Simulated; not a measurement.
C3H6AlN, SMILES C=C=[C](N)[AlH2]: vertical energies of changing the electron count, run with the DFT code, driven from Python.

Script `run_ip.py`:
```python
'''Vertical ionisation energy of C3H6AlN.'''

from dataclasses import dataclass

import dft as az


@dataclass(frozen=True)
class RunConfig:
    basis_set: str = 'STO-3G'
    functional: str = 'PBE0'
    vdw: str = 'd3bj'


cfg = RunConfig()


def energy(molecule, charge=0, unpaired=0):
    calc = (
        molecule.calculation()
        .basis(gaussian=cfg.basis_set)
        .functional(cfg.functional, dispersion=cfg.vdw)
        .scf(lower_state_search='standard')
    )
    if charge:
        calc = calc.charge(charge)
    if unpaired:
        calc = calc.spin('collinear', total=unpaired)
    return calc.run(threads=1).report['free_energy_ev']


def main() -> None:
    mol = (
        az.Crystal.molecule()
        .atom('C', [-0.8837, 2.0142, 0.0818])
        .atom('C', [-0.4843, 0.8344, 0.0792])
        .atom('C', [-0.0614, -0.385, 0.0765])
        .atom('N', [-0.696, -1.4145, 0.727])
        .atom('Al', [1.6913, -0.7866, -0.8069])
        .atom('H', [-1.8739, 2.3072, 0.5472])
        .atom('H', [-0.3383, 2.8428, -0.413])
        .atom('H', [-1.6436, -1.207, 1.1926])
        .atom('H', [-0.4047, -2.3877, 0.7812])
        .atom('H', [2.5085, 0.395, -1.4774])
        .atom('H', [2.2513, -2.2698, -0.7677])
    )

    # total-energy differences at one geometry
    parent = energy(mol, 0, 0)
    cation = energy(mol, 1, 1)
    print(f'E(N)   = {parent:.5f} eV')
    print(f'E(N-1) = {cation:.5f} eV  (1 unpaired)')
    print(f'vertical ionisation energy {cation - parent:.3f} eV')


if __name__ == '__main__':
    main()
```

What does it cost to change the electron count at this fixed geometry?

At this unrelaxed geometry removing an electron costs 3.05 eV.

What the script printed:

Running `python run_ip.py` prints:
```text
E(N)   = -11143.21533 eV
E(N-1) = -11140.16921 eV  (1 unpaired)
vertical ionisation energy 3.046 eV
```

Reading the output:
- These settings explore the input space; basis and method may be short of convergence.
- The geometry is a force-field or estimated start, not a minimum of this method, and the basis set is short of its limit. All parts are taken at fixed geometry, without zero-point energy. At an unrelaxed start these energies can be a whole eV from those at the minimum, and a small affinity can change sign.
- It ran for 4.9 s on 1 thread of Arm Neoverse V2, with other jobs on the host, peak memory 0.18 GiB.
